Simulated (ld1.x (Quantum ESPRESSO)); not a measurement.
# Yb: generating and testing a PAW potential

Do these settings give a usable potential? It is generated, then checked for transferability, scattering, ghosts and hardness.

The numbers are computed with ld1.x (Quantum ESPRESSO) 7.5 (PBE, scalar-relativistic, spin-unpolarised reference atom).

## Step 1: Starting point

The settings as typed:

```
element                 : ytterbium (Yb, Z = 70)
type                    : PAW
frozen core             : [Kr] 4d10
valence charge          : 24
reference configuration : 4f14 5s2 5p6 5d1 6s1 6p0
partial waves           : 5s (bound): rcut 1.55, rcutus 1.80 bohr; 6s (bound): rcut 1.55, rcutus 1.80 bohr; 5p (bound): rcut 2.35, rcutus 2.95 bohr; 6p (bound, empty): rcut 2.35, rcutus 2.95 bohr; 5d (bound): rcut 3.50, rcutus 3.90 bohr; 5d channel at 0.3 Ry: rcut 3.50, rcutus 3.90 bohr; 4f (bound): rcut 0.70, rcutus 0.95 bohr; 4f channel at 2.45 Ry: rcut 0.70, rcutus 0.95 bohr
local potential         : all-electron potential smoothed inside 2.55 bohr (lloc = -1)
core correction         : Bessel-smoothed model core, default radius (core density twice the valence density)
augmentation charge     : BESSEL, radius 0.70 bohr
```

The outer shells as boxes (Hund's rule for the drawing; the calculation is spin-unpolarised):

```
[Kr] core
4d [↑↓][↑↓][↑↓][↑↓][↑↓]
4f [↑↓][↑↓][↑↓][↑↓][↑↓][↑↓][↑↓]
5s [↑↓]
5p [↑↓][↑↓][↑↓]
5d [↑ ][  ][  ][  ][  ]
6s [↑ ]
6p [  ][  ][  ]
```

The nodes and maxima of the atom's own shells, from an earlier all-electron run, set the scale for the radii.

All-electron outer shells of the reference configuration (PBE, scalar-relativistic, ld1.x):

| shell | level (eV) | outermost node (bohr) | outermost maximum (bohr) |
| --- | --- | --- | --- |
| 4p | -338.06 | 0.26 | 0.48 |
| 4d | -177.73 | 0.24 | 0.49 |
| 5s | -54.64 | 0.58 | 1.07 |
| 5p | -27.19 | 0.62 | 1.24 |
| 6s | -3.99 | 1.47 | 3.28 |
| 4f | -2.80 | – | 0.49 |
| 6p | -1.27 | 1.82 | 4.84 |
| 5d | -0.72 | 0.70 | 2.17 |

## Step 2: Generating the potential

Contents of Yb.in:

```
 &input
   title='Yb', zed=70., rel=1, dft='PBE', iswitch=3,
   config='[Xe] 4f14 5d1 6s1 6p0',
   nld=4, rlderiv=4.25, eminld=-6.0, emaxld=5.0, deld=0.02
 /
 &inputp
   pseudotype=3, lpaw=.true., tm=.true., lloc=-1, rcloc=2.55,
   nlcc=.true., new_core_ps=.true.,
   which_augfun='BESSEL', rmatch_augfun=0.70,
   file_pseudopw='Yb.UPF', file_wfcaegen='ae.wfc', file_wfcncgen='nc.wfc', file_beta='beta', file_chi='chi', file_wfcusgen='us.wfc'
 /
8
5S  1  0   2.00   0.00  1.55  1.80  0.0
6S  2  0   1.00   0.00  1.55  1.80  0.0
5P  2  1   6.00   0.00  2.35  2.95  0.0
6P  3  1   0.00   0.00  2.35  2.95  0.0
5D  3  2   1.00   0.00  3.50  3.90  0.0
5D  3  2   0.00   0.30  3.50  3.90  0.0
4F  4  3  14.00   0.00  0.70  0.95  0.0
4F  4  3   0.00   2.45  0.70  0.95  0.0
 &test
   configts(1)='4f14 5s2 5p6 5d1 6s1 6p0'
 /
```

Command:

```bash
$ ld1.x < Yb.in > Yb.out
```

The output, Yb.out (without the banner and most projector matrices):

```text
     Program LD1 v.7.5
     --------------------------- All-electron run ----------------------------

     Yb
     scalar relativistic calculation

     atomic number is 70.00
     dft =PBE   lsd =0 sic =0 latt =0  beta=0.20 tr2=1.0E-14
     Exchange-correlation= PBE
                           (   1   4   3   4   0   0   0)
     mesh =1269 r(mesh) =  99.63413 a.u. xmin = -7.00 dx = 0.01250
     1 Ry =  13.60569312 eV, c = 137.03599908

     n l     nl                  e(Ry)          e(Ha)          e(eV)
     1 0     1S 1( 2.00)     -4501.4744     -2250.7372    -61245.6791
     2 0     2S 1( 2.00)      -762.6421      -381.3211    -10376.2747
     2 1     2P 1( 6.00)      -672.0756      -336.0378     -9144.0541
     3 0     3S 1( 2.00)      -171.8888       -85.9444     -2338.6664
     3 1     3P 1( 6.00)      -144.5931       -72.2966     -1967.2897
     4 0     4S 1( 2.00)       -33.8048       -16.9024      -459.9380
     4 1     4P 1( 6.00)       -24.8472       -12.4236      -338.0636
     3 2     3D 1(10.00)      -111.3864       -55.6932     -1515.4890
     5 0     5S 1( 2.00)        -4.0160        -2.0080       -54.6402
     5 1     5P 1( 6.00)        -1.9984        -0.9992       -27.1891
     4 2     4D 1(10.00)       -13.0632        -6.5316      -177.7343
     4 3     4F 1(14.00)        -0.2055        -0.1028        -2.7961
     5 2     5D 1( 1.00)        -0.0528        -0.0264        -0.7184
     6 0     6S 1( 1.00)        -0.2929        -0.1464        -3.9845
     6 1     6P 1( 0.00)        -0.0930        -0.0465        -1.2654

     final scf error:  9.4E-15 reached in  44 iterations

     Etot =  -28119.378628 Ry,  -14059.689314 Ha, -382583.636426 eV

     Ekin =   30647.946679 Ry,   15323.973340 Ha,  416986.557367 eV
     Encl =  -69224.992526 Ry,  -34612.496263 Ha, -941854.004751 eV
     Eh   =   11043.253047 Ry,    5521.626524 Ha,  150251.112039 eV
     Exc  =    -585.585829 Ry,    -292.792914 Ha,   -7967.301081 eV

     normalization and overlap integrals

     s(1S/1S) =  1.000000  <r> =   0.0197  <r2> =    0.0005  r(max) =   0.0123
     s(2S/2S) =  1.000000  <r> =   0.0833  <r2> =    0.0082  r(max) =   0.0708
     s(2P/2P) =  1.000000  <r> =   0.0741  <r2> =    0.0067  r(max) =   0.0572
     s(3S/3S) =  1.000000  <r> =   0.2167  <r2> =    0.0537  r(max) =   0.1997
     s(3P/3P) =  1.000000  <r> =   0.2162  <r2> =    0.0542  r(max) =   0.1972
     s(4S/4S) =  1.000000  <r> =   0.4878  <r2> =    0.2687  r(max) =   0.4557
     s(4P/4P) =  1.000000  <r> =   0.5182  <r2> =    0.3056  r(max) =   0.4790
     s(3D/3D) =  1.000000  <r> =   0.1961  <r2> =    0.0451  r(max) =   0.1595
     s(5S/5S) =  1.000000  <r> =   1.2091  <r2> =    1.6496  r(max) =   1.0661
     s(5P/5P) =  1.000000  <r> =   1.4542  <r2> =    2.4198  r(max) =   1.2386
     s(4D/4D) =  1.000000  <r> =   0.5600  <r2> =    0.3642  r(max) =   0.4912
     s(4F/4F) =  1.000001  <r> =   0.7933  <r2> =    0.8960  r(max) =   0.4851
     s(5D/5D) =  1.000000  <r> =   4.2685  <r2> =   25.0392  r(max) =   2.1739
     s(6S/6S) =  1.000000  <r> =   3.9732  <r2> =   18.1128  r(max) =   3.2838
     s(6P/6P) =  1.000000  <r> =   6.0617  <r2> =   42.9452  r(max) =   4.8380

     ------------------------ End of All-electron run ------------------------

     --------------------- Generating PAW atomic setup --------------------

      Generating local potential from pseudized AE potential:
      Matching radius rcloc =   2.5500

      Local pseudo, rcloc= 2.526 Estimated cut-off energy=     3.88 Ry

      Computing core charge for nlcc:

       r > 0.60 : true rho core
      Core charge pseudized with two Bessel functions
      Integrated core pseudo-charge :  26.39
      Wfc-us  5S rcutus= 1.780  Estimated cut-off energy=    16.93 Ry
      Wfc-us  6S rcutus= 1.780  Estimated cut-off energy=    33.02 Ry
      Wfc-us  5P rcutus= 2.934  Estimated cut-off energy=    10.25 Ry
      Wfc-us  6P rcutus= 2.934  Estimated cut-off energy=    19.27 Ry
      Wfc-us  5D rcutus= 3.863  Estimated cut-off energy=     7.57 Ry
      Wfc-us  5D rcutus= 3.863  Estimated cut-off energy=    11.98 Ry
      Wfc-us  4F rcutus= 0.953  Estimated cut-off energy=   173.45 Ry
      Wfc-us  4F rcutus= 0.953  Estimated cut-off energy=   208.47 Ry

     Required augmentation: BESSEL   radius:    0.700000
     Suggested rho cutoff for augmentation: 310.39 Ry

     Estimated PAW energy =-1011.158304 Ryd

     The PAW screened D coefficients
     0.42485     0.31739     0.00000     0.00000     0.00000     0.00000
     0.00000     0.00000
     0.31739     0.06257     0.00000     0.00000     0.00000     0.00000
     0.00000     0.00000
     0.00000     0.00000    -1.63357     0.09812     0.00000     0.00000
     0.00000     0.00000
     0.00000     0.00000     0.09812    -0.22861     0.00000     0.00000
     0.00000     0.00000
     0.00000     0.00000     0.00000     0.00000    -0.08521    -0.04369
     0.00000     0.00000
     0.00000     0.00000     0.00000     0.00000    -0.04369    -0.03342
     0.00000     0.00000
     0.00000     0.00000     0.00000     0.00000     0.00000     0.00000
   -12.16107    -5.91371
     0.00000     0.00000     0.00000     0.00000     0.00000     0.00000
    -5.91371    -3.61424

     The PAW descreened D coefficients (US)
   -10.77922    -3.50964     0.00000     0.00000     0.00000     0.00000
     0.00000     0.00000
    -3.50964    -1.23036     0.00000     0.00000     0.00000     0.00000
     0.00000     0.00000
     0.00000     0.00000    18.89455    -6.25278     0.00000     0.00000
     0.00000     0.00000
     0.00000     0.00000    -6.25278    -8.96945     0.00000     0.00000
     0.00000     0.00000
     0.00000     0.00000     0.00000     0.00000     7.67739     5.75696
     0.00000     0.00000
     0.00000     0.00000     0.00000     0.00000     5.75696     4.31450
     0.00000     0.00000
     0.00000     0.00000     0.00000     0.00000     0.00000     0.00000
    -3.79891    -0.86028
     0.00000     0.00000     0.00000     0.00000     0.00000     0.00000
    -0.86028    -0.19694

     ------------------- End of pseudopotential generation -------------------

     [... the all-electron block is printed once more ...]


     Computing logarithmic derivative in   4.24302
     Computing logarithmic derivative in   4.24302
     Computing the partial wave expansion
     R is outside the sphere for l=    0 j= 0.00
     R is outside the sphere for l=    0 j= 0.00
     R is outside the sphere for l=    1 j= 0.00
     R is outside the sphere for l=    1 j= 0.00
     R is outside the sphere for l=    2 j= 0.00
     R is outside the sphere for l=    2 j= 0.00
     R is outside the sphere for l=    3 j= 0.00
     R is outside the sphere for l=    3 j= 0.00

     ---------------------- Testing the pseudopotential ----------------------

     Yb
     scalar relativistic calculation

     atomic number is 70.00   valence charge is 24.00
     dft = SLA  PW   PBX  PBC   lsd =0 sic =0 latt =0  beta=0.20 tr2=1.0E-14
     mesh =1269 r(mesh) =  99.63413 xmin = -7.00 dx = 0.01250

     n l     nl             e AE (Ry)        e PS (Ry)    De AE-PS (Ry)
     4 3     4F   1(14.00)       -0.20551       -0.20586        0.00035
     1 0     5S   1( 2.00)       -4.01598       -4.01635        0.00037
     2 1     5P   1( 6.00)       -1.99837       -1.99852        0.00016
     3 2     5D   1( 1.00)       -0.05280       -0.05288        0.00007
     2 0     6S   1( 1.00)       -0.29286       -0.29297        0.00011
     3 1     6P   1( 0.00)       -0.09301       -0.09311        0.00011

     eps = 6.2E-15  iter = 20

     Etot =  -28119.378628 Ry,  -14059.689314 Ha, -382583.636426 eV
     Etotps = -1011.158334 Ry,    -505.579167 Ha,  -13757.509996 eV

     Ekin =     891.715641 Ry,     445.857821 Ha,   12132.409368 eV
     Encl =   -1797.260023 Ry,    -898.630012 Ha,  -24452.968338 eV
     Ehrt =     479.971403 Ry,     239.985701 Ha,    6530.343617 eV
     Ecxc =    -585.585355 Ry,    -292.792678 Ha,   -7967.294643 eV
     (Ecc =    -111.428636 Ry,     -55.714318 Ha,   -1516.063831 eV)

     ---------------------- End of pseudopotential test ----------------------
```

Wall time 2.6 s (1 thread of Neoverse-N1, shared host). This counts the later configuration tests of the new file too.

All-electron and pseudo partial waves u(r) = r·R(r), from the program's wave files:

| r (bohr) | 6p AE | 6p PS | 6s AE | 6s PS |
| --- | --- | --- | --- | --- |
| 0.195 | 0.0465 | 0.0415 | -0.0785 | -0.1885 |
| 0.390 | -0.0901 | 0.1539 | 0.1477 | -0.3321 |
| 0.585 | -0.0177 | 0.3049 | -0.0228 | -0.4013 |
| 0.780 | 0.0946 | 0.4513 | -0.2024 | -0.3902 |
| 0.975 | 0.1542 | 0.5526 | -0.2436 | -0.3140 |
| 1.170 | 0.1598 | 0.5818 | -0.1804 | -0.1985 |
| 1.365 | 0.1294 | 0.5326 | -0.0666 | -0.0682 |
| 1.560 | 0.0793 | 0.4189 | 0.0608 | 0.0612 |
| 1.755 | 0.0205 | 0.2686 | 0.1813 | 0.1813 |
| 1.950 | -0.0400 | 0.1131 | 0.2857 | 0.2857 |
| 2.145 | -0.0984 | -0.0223 | 0.3709 | 0.3709 |
| 2.340 | -0.1527 | -0.1250 | 0.4373 | 0.4373 |
| 2.535 | -0.2021 | -0.1961 | 0.4864 | 0.4864 |
| 2.730 | -0.2461 | -0.2458 | 0.5206 | 0.5206 |
| 2.925 | -0.2848 | -0.2848 | 0.5422 | 0.5422 |
| 3.120 | -0.3185 | -0.3185 | 0.5535 | 0.5535 |
| 3.315 | -0.3474 | -0.3474 | 0.5563 | 0.5563 |
| 3.510 | -0.3717 | -0.3717 | 0.5521 | 0.5521 |
| 3.705 | -0.3918 | -0.3918 | 0.5424 | 0.5424 |
| 3.900 | -0.4078 | -0.4078 | 0.5282 | 0.5282 |
| 4.095 | -0.4201 | -0.4201 | 0.5105 | 0.5105 |
| 4.290 | -0.4289 | -0.4289 | 0.4902 | 0.4902 |
| 4.485 | -0.4346 | -0.4346 | 0.4680 | 0.4680 |
| 4.680 | -0.4375 | -0.4375 | 0.4445 | 0.4445 |
| 4.875 | -0.4378 | -0.4378 | 0.4203 | 0.4203 |
| 5.070 | -0.4360 | -0.4360 | 0.3959 | 0.3959 |

## Step 3: Configuration tests

Contents of Yb.test.in:

```
 &input
   title='Yb', zed=70., rel=1, dft='PBE', iswitch=2,
   config='[Xe] 4f14 5d1 6s1 6p0'
 /
 &test
   file_pseudo='Yb.UPF', nconf=8,
   configts(1)='4f14 5s2 5p6 5d1 6s1 6p0',
   configts(2)='4f14 5s2 5p6 5d0 6s2 6p0',
   configts(3)='4f14 5s2 5p6 5d0 6s1 6p0',
   configts(4)='4f14 5s2 5p6 5d0 6s0 6p0',
   configts(5)='4f14 5s1 5p6 5d0 6s2 6p0',
   configts(6)='4f12 5s2 5p6 5d0 6s0 6p0',
   configts(7)='4f14 5s2 5p6 5d0 6s1.5 6p0',
   configts(8)='4f13 5s2 5p6 5d1 6s2 6p0'
 /
```

Command:

```bash
$ ld1.x < Yb.test.in > Yb.test.out
```

Yb.test.out, the pseudopotential blocks:

```text
     ---------------------- Testing the pseudopotential ----------------------

     Yb
     scalar relativistic calculation

     atomic number is 70.00   valence charge is 24.00
     dft =SLA  PW   PBX  PBC   lsd =0 sic =0 latt =0  beta=0.20 tr2=1.0E-14
     mesh =1269 r(mesh) =  99.63413 xmin = -7.00 dx = 0.01250

     n l     nl             e AE (Ry)        e PS (Ry)    De AE-PS (Ry)
     4 3     4F   1(14.00)       -0.20551       -0.20586        0.00035
     1 0     5S   1( 2.00)       -4.01598       -4.01635        0.00037
     2 1     5P   1( 6.00)       -1.99837       -1.99852        0.00016
     3 2     5D   1( 1.00)       -0.05280       -0.05288        0.00007
     2 0     6S   1( 1.00)       -0.29286       -0.29297        0.00011
     3 1     6P   1( 0.00)       -0.09301       -0.09311        0.00011

     eps = 8.6E-15  iter = 19

     Etot =  -28119.378628 Ry,  -14059.689314 Ha, -382583.636425 eV
     Etotps = -1011.158332 Ry,    -505.579166 Ha,  -13757.509962 eV

     Ekin =     891.715645 Ry,     445.857823 Ha,   12132.409420 eV
     Encl =   -1797.260023 Ry,    -898.630012 Ha,  -24452.968338 eV
     Ehrt =     479.971402 Ry,     239.985701 Ha,    6530.343599 eV
     Ecxc =    -585.585355 Ry,    -292.792678 Ha,   -7967.294643 eV
     (Ecc =    -111.428636 Ry,     -55.714318 Ha,   -1516.063831 eV)

     ---------------------- End of pseudopotential test ----------------------
```

7 tests gave no usable energy difference (4f14 5s2 5p6 5d0 6s2 6p0; 4f14 5s2 5p6 5d0 6s1 6p0; 4f14 5s2 5p6 5d0 6s0 6p0; 4f14 5s1 5p6 5d0 6s2 6p0; others); the test run stopped with "negative rho".

## Step 4: Does it scatter like the atom?

Taken from the files of the generation run. The phase is arctan(r·u′/u) with u = r·R, unwrapped, with energies in Ry. A pole is an energy at which the radial function vanishes at the test radius. The pseudo phase is shifted by a multiple of π to meet the all-electron one at the reference energy. Levels narrower than the energy grid can be missing from the poles. 

| channel | radius (bohr) | reference (Ry) | poles AE | poles PS | window around the reference with phases within 0.05 rad (Ry) | largest difference near zero (rad) |
| --- | --- | --- | --- | --- | --- | --- |
| s | 4.24 | -0.29 | -4.01, 0.22, 3.29 | -4.01, 0.22, 3.28 | the whole range | 0.001 |
| p | 4.24 | -0.09 | -1.98, 0.89, 4.22 | -1.99, 0.76, 2.54 | below 0.8 | 0.042 |
| d | 4.24 | -0.05 | 0.18, 2.25 | 0.18, 2.01, 4.53 | below 0.9 | 0.007 |
| f | 4.24 | -0.21 | -0.21, 1.75, 4.41 | -0.21, 1.75, 4.43 | the whole range | 0.001 |

Phases (rad) along the scan:

| E (Ry) | p AE | p PS | d AE | d PS |
| --- | --- | --- | --- | --- |
| -6.00 | 1.472 | 1.472 | 1.474 | 1.474 |
| -5.48 | 1.467 | 1.467 | 1.470 | 1.470 |
| -4.96 | 1.462 | 1.462 | 1.465 | 1.465 |
| -4.44 | 1.455 | 1.455 | 1.458 | 1.458 |
| -3.92 | 1.447 | 1.447 | 1.451 | 1.451 |
| -3.40 | 1.437 | 1.437 | 1.442 | 1.442 |
| -2.88 | 1.424 | 1.423 | 1.431 | 1.431 |
| -2.36 | 1.404 | 1.404 | 1.416 | 1.416 |
| -1.84 | -1.751 | -1.751 | 1.395 | 1.395 |
| -1.32 | -1.798 | -1.799 | 1.362 | 1.362 |
| -0.80 | -1.885 | -1.887 | 1.297 | 1.296 |
| -0.28 | -2.217 | -2.219 | 1.015 | 1.015 |
| 0.24 | -4.254 | -4.270 | -1.641 | -1.641 |
| 0.76 | -4.672 | -4.714 | -2.155 | -2.162 |
| 1.28 | -4.806 | -5.098 | -4.269 | -4.314 |
| 1.80 | -4.975 | -7.649 | -4.617 | -4.653 |
| 2.32 | -6.060 | -7.823 | -4.725 | -4.801 |
| 2.84 | -7.580 | -7.889 | -4.810 | -5.350 |
| 3.36 | -7.754 | -7.943 | -4.964 | -7.634 |
| 3.88 | -7.823 | -8.011 | -6.333 | -7.786 |
| 4.40 | -7.869 | -8.142 | -7.624 | -7.843 |
| 4.92 | -7.913 | -8.659 | -7.764 | -7.882 |

## Step 5: Cutoff and ghost test in a Bessel basis

A separate test, outside the generator: the pseudo-atom's Hamiltonian at the reference potential is diagonalised in spherical Bessel functions j_l(qr) that vanish at 20 bohr, with q² up to the cutoff.

All-electron valence levels (Ry): 5s -4.0160, 6s -0.2929, 5p -1.9984, 6p -0.0930, 5d -0.0528, 4f -0.2055. The lowest levels of each channel (Ry) by cutoff; the last column sums, over occupied levels, occupation times the distance from the level at 400 Ry. A positive value at high cutoff is not a bound level.

| cutoff (Ry) | s #1 | s #2 | p #1 | p #2 | d #1 | f #1 | Σ f·Δε (mRy) |
| --- | --- | --- | --- | --- | --- | --- | --- |
| 8 | -3.9205 | -0.2736 | -1.9966 | -0.0673 | -0.0527 | 0.0752 | 4151.6 |
| 18 | -4.0154 | -0.2912 | -1.9984 | -0.0925 | -0.0527 | 0.0752 | 3933.3 |
| 35 | -4.0159 | -0.2929 | -1.9984 | -0.0929 | -0.0527 | 0.0752 | 3930.4 |
| 55 | -4.0160 | -0.2929 | -1.9984 | -0.0930 | -0.0527 | 0.0752 | 3930.2 |
| 90 | -4.0160 | -0.2929 | -1.9984 | -0.0930 | -0.0527 | 0.0751 | 3929.1 |
| 140 | -4.0160 | -0.2929 | -1.9984 | -0.0930 | -0.0527 | -0.1969 | 121.7 |
| 230 | -4.0160 | -0.2929 | -1.9984 | -0.0930 | -0.0527 | -0.2050 | 7.3 |
| 400 | -4.0160 | -0.2929 | -1.9984 | -0.0930 | -0.0527 | -0.2056 | 0.0 |

The sum stays within 10 mRy from 230 Ry and within 1 mRy only somewhere over 300 Ry. The sum leaves out empty levels, which can need more. Ghost test: no level below the all-electron spectrum of its channel (s, p, d, f tested).

## Step 6: Results

| quantity | value |
| --- | --- |
| cutoffs for 10 and 1 mRy, occupied levels | 230 Ry and over 300 Ry |
| bound ghosts | none found |
| configuration tests | no usable energy difference |
| largest phase difference near zero energy, channels read | 0.042 rad |
| lowest eigenvalue of the overlap (Bessel basis) | 0.006 (p) |

The overlap operator is nearly singular (0.006). The test run broke off, so later configurations gave nothing; no test gave an energy difference. The potential is very hard: the looser tolerance needs 230 Ry. The tighter tolerance needs over 300 Ry, and converged work needs a cutoff nearer that. The slowest occupied level is 4f: taken alone it needs 230 Ry to come within 1 mRy, against 21 Ry for 6s. No bound ghost shows below the valence levels. Of the channels read, p scatters worst near zero energy, by up to 0.04 rad. All of this concerns the isolated atom, not yet a solid.
